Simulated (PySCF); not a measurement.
# Ways to converge the SCF of RbNa

Aim: find out which solver settings change the answer for RbNa.

Program: PySCF 2.14.0. Level of theory: method and basis as typed in the scripts. These are calculated values, not measurements.

5 further runs of the same task are left out: 1 for a known fault of the program, 4 that didn't finish.

### 1 The system as given

RbNa: 2 atoms, charge 0, spin multiplicity 1.

Bond lengths: Rb1–Na2 3.272 Å.

### 2 The run that the others are compared with

Input file input.py:

```python
from pyscf import gto, scf, mcscf

mol = gto.M(
    atom='Rb 0 0 0; Na 0 0 3.272',
    basis='crenbl',
    ecp={'Rb': 'crenbl', 'Na': 'crenbl'},
    charge=0,
    spin=0,
    verbose=3,
)
mf = scf.RHF(mol)
mf.kernel()
mc = mcscf.CASSCF(mf, 6, 8)
mc.kernel()
mc.analyze()
mf.dip_moment()
print('orbital energies (hartree):', mf.mo_energy[..., max(0, mol.nelec[1]-3):mol.nelec[0]+3].round(4))
```

Launch:

```
> OMP_NUM_THREADS=1 python input.py
```

The log of this run is left out.

In short: E(SCF) = -71.221284 Eh, E(CAS) − E(SCF) = -0.01147 Eh, μ = 4.18 D (of the SCF density).

The bond length is a typed value, not an optimised one.

### 3 Cycle limit 200

Edit 1 changes cycle limit: 50 → 200.

Edit input.py of step 2 so:

```diff
@@ -11,2 +11,3 @@
 mf = scf.RHF(mol)
+mf.max_cycle = 200
 mf.kernel()
```

Launch:

```
> OMP_NUM_THREADS=1 python input.py
```

What it wrote:

```text
converged SCF energy = -71.2212840129446
CASSCF energy = -71.2327566484558
CASCI E = -71.2327566484558  E(CI) = -16.1531952258438  S^2 = 0.0000000
Dipole moment(X, Y, Z, Debye): -0.00000,  0.00000, -4.17734
orbital energies (hartree): [-8.117e-01 -8.117e-01 -1.467e-01  4.000e-04  1.700e-02  1.700e-02]
```

Wall time 3.6 s (1 thread of Arm Neoverse V2, shared host).

This run: E(SCF) = -71.221284 Eh (no change), E(CAS) − E(SCF) = -0.01147 Eh, μ = 4.18 D (of the SCF density).

### 4 Second-order solver on

Edit 2 changes second-order solver: off → on.

Edit input.py of step 2 so:

```diff
@@ -11,2 +11,3 @@
 mf = scf.RHF(mol)
+mf = mf.newton()
 mf.kernel()
```

Launch:

```
> OMP_NUM_THREADS=1 python input.py
```

What it wrote:

```text
converged SCF energy = -71.2212840126542
CASSCF energy = -71.2327565991791
CASCI E = -71.2327565991791  E(CI) = -16.1463900083670  S^2 = 0.0000000
Dipole moment(X, Y, Z, Debye):  0.00000, -0.00000, -4.17642
orbital energies (hartree): [-8.117e-01 -8.117e-01 -1.468e-01  4.000e-04  1.700e-02  1.700e-02]
```

It took 3.8 s on 1 thread of Arm Neoverse V2, shared host.

Result: E(SCF) = -71.221284 Eh (no change), E(CAS) − E(SCF) = -0.01147 Eh, μ = 4.18 D (of the SCF density).

### 5 Damping 0.8

Edit 3 changes damping: none → 0.8.

Edit input.py of step 2 so:

```diff
@@ -11,2 +11,4 @@
 mf = scf.RHF(mol)
+mf.damp = 0.8
+mf.diis_start_cycle = 8
 mf.kernel()
```

Launch:

```
> OMP_NUM_THREADS=1 python input.py
```

What it wrote:

```text
converged SCF energy = -71.2212840129468
CASSCF energy = -71.2327573481699
CASCI E = -71.2327573481699  E(CI) = -15.7207220705512  S^2 = 0.0000000
Dipole moment(X, Y, Z, Debye):  0.00000,  0.00000, -4.17736
orbital energies (hartree): [-8.117e-01 -8.117e-01 -1.467e-01  4.000e-04  1.700e-02  1.700e-02]
```

Run time: 4.4 s. Hardware: 1 thread of Arm Neoverse V2, shared host.

Outcome: E(SCF) = -71.221284 Eh (no change), E(CAS) − E(SCF) = -0.01147 Eh, μ = 4.18 D (of the SCF density).

The script also starts DIIS later, which adds to the count of cycles.

### 6 Initial guess hcore

Edit 4 changes initial guess: minao → hcore.

Edit input.py of step 2 so:

```diff
@@ -11,2 +11,3 @@
 mf = scf.RHF(mol)
+mf.init_guess = 'hcore'
 mf.kernel()
```

Launch:

```
> OMP_NUM_THREADS=1 python input.py
```

What it wrote:

```text
converged SCF energy = -71.2212840129463
CASSCF energy = -71.2327572335057
CASCI E = -71.2327572335057  E(CI) = -15.7472163003237  S^2 = 0.0000000
Dipole moment(X, Y, Z, Debye): -0.00000, -0.00000, -4.17743
orbital energies (hartree): [-8.117e-01 -8.117e-01 -1.467e-01  4.000e-04  1.700e-02  1.700e-02]
```

It took 4.2 s on 1 thread of Arm Neoverse V2, shared host.

Outcome: E(SCF) = -71.221284 Eh (no change), E(CAS) − E(SCF) = -0.01147 Eh, μ = 4.18 D (of the SCF density).

### 7 DIIS space 20

Edit 5 changes DIIS space: default → 20.

Edit input.py of step 2 so:

```diff
@@ -11,2 +11,3 @@
 mf = scf.RHF(mol)
+mf.diis_space = 20
 mf.kernel()
```

Launch:

```
> OMP_NUM_THREADS=1 python input.py
```

What it wrote:

```text
converged SCF energy = -71.2212840129446
CASSCF energy = -71.2327566484558
CASCI E = -71.2327566484558  E(CI) = -16.1531952258438  S^2 = 0.0000000
Dipole moment(X, Y, Z, Debye): -0.00000,  0.00000, -4.17734
orbital energies (hartree): [-8.117e-01 -8.117e-01 -1.467e-01  4.000e-04  1.700e-02  1.700e-02]
```

Wall time 3.6 s (1 thread of Arm Neoverse V2, shared host).

This run: E(SCF) = -71.221284 Eh (no change), E(CAS) − E(SCF) = -0.01147 Eh, μ = 4.18 D (of the SCF density).

### 8 All runs together

| run | E(SCF) (hartree) | from base (eV) | SCF dipole (D) | after the SCF |
| --- | --- | --- | --- | --- |
| base | -71.221284 | 0 | 4.18 | CASSCF correlation -0.312 eV |
| cycle limit 200 | -71.221284 | 0.0000 | 4.18 | CASSCF correlation -0.312 eV |
| second-order solver on | -71.221284 | 0.0000 | 4.18 | CASSCF correlation -0.312 eV |
| damping 0.8 | -71.221284 | 0.0000 | 4.18 | CASSCF correlation -0.312 eV |
| initial guess hcore | -71.221284 | 0.0000 | 4.18 | CASSCF correlation -0.312 eV |
| DIIS space 20 | -71.221284 | 0.0000 | 4.18 | CASSCF correlation -0.312 eV |

Wall time on 1 thread of Arm Neoverse V2, shared host, start-up included: base 3.6 s; cycle limit 200 3.6 s; second-order solver on 3.8 s; damping 0.8 4.4 s; initial guess hcore 4.2 s; DIIS space 20 3.6 s.

What this shows: The SCF energy stays the same, to the digits that matter, with cycle limit 200 or second-order solver on or damping 0.8 or initial guess hcore or DIIS space 20.
